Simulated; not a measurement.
# CaAlSiH: the cost of one run

Computed with an electronic-structure code (DFT PBEsol, all-electron LAPW, scalar-relativistic unless said, unless a step's input says otherwise).

### Step 1. Starting point

Symmetry: P3m1, No. 156, trigonal system. Conventional cell: a = 4.124 Å, b = 4.124 Å, c = 4.550 Å, α = 90.00°, β = 90.00°, γ = 120.00°. Ca (site symmetry 3m) is surrounded by 3 H at 2.40 Å. Al (site symmetry 3m) has 1 H at 1.77 Å and 3 Si at 2.43 Å as nearest neighbours. Si (site symmetry 3m) has 3 Al at 2.43 Å as nearest neighbours. H (site symmetry 3m) has 1 Al at 1.77 Å and 3 Ca at 2.40 Å as nearest neighbours.

Coordinates:

```xyz
4
Lattice="4.1242 0.0000 0.0000 -2.0621 3.5716 0.0000 0.0000 0.0000 4.5499" Properties=species:S:1:pos:R:3 pbc="T T T"
Ca    0.0000    0.0000    4.5711
Al    2.0621    1.1905    2.1035
Si    0.0000    2.3811    2.5729
H     2.0621    1.1905    0.3377
```

Cartesian axes are those of the input's lattice vectors. The structure goes back to a database entry.

### Step 2. Reference run, fine mesh, LAPW

input.yaml

```yaml
crystal:
  lattice:
    - [4.1241608765, 0.0, 0.0]
    - [-2.06208043825, 3.57162808834, 0.0]
    - [0.0, 0.0, 4.54988380341]
  atoms:
    - { symbol: Ca, position: [0.0, 0.0, 1.004661783864] }
    - { symbol: Al, position: [0.666666666667, 0.333333333333, 0.462318524846] }
    - { symbol: Si, position: [0.333333333333, 0.666666666667, 0.565496121564] }
    - { symbol: H, position: [0.666666666667, 0.333333333333, 0.074223569726] }
kpoints:
  mp_grid: { grid: [10, 10, 8] }
scf:
  occupations: { method: fixed }
hamiltonian:
  xc: pbesol
  pseudopotentials: { kind: all_electron, lapw: { basis_error: 0.001 } }
output:
  forces: true
  stress: true
  eigenvalues: true
  eigenstates:
    nscf_kmesh: { grid: [10, 10, 6] }
    de_dk: true
    e_range: [-9, 10.22210090619]
checkpoint:
  write: ck
  write_wavefunctions: false
```

On the command line:

```sh
$ dft run input.yaml --threads 1 --pin off --max-ram 3072MiB --backend cpu --events-out ev --progress --plain --runs-dir out
```

**Question.** How long does this run take on 1 thread of Intel Xeon 6975P-C (Granite Rapids), shared host, and how much memory does it need?

About 43 s, with a peak of 0.54 GiB.
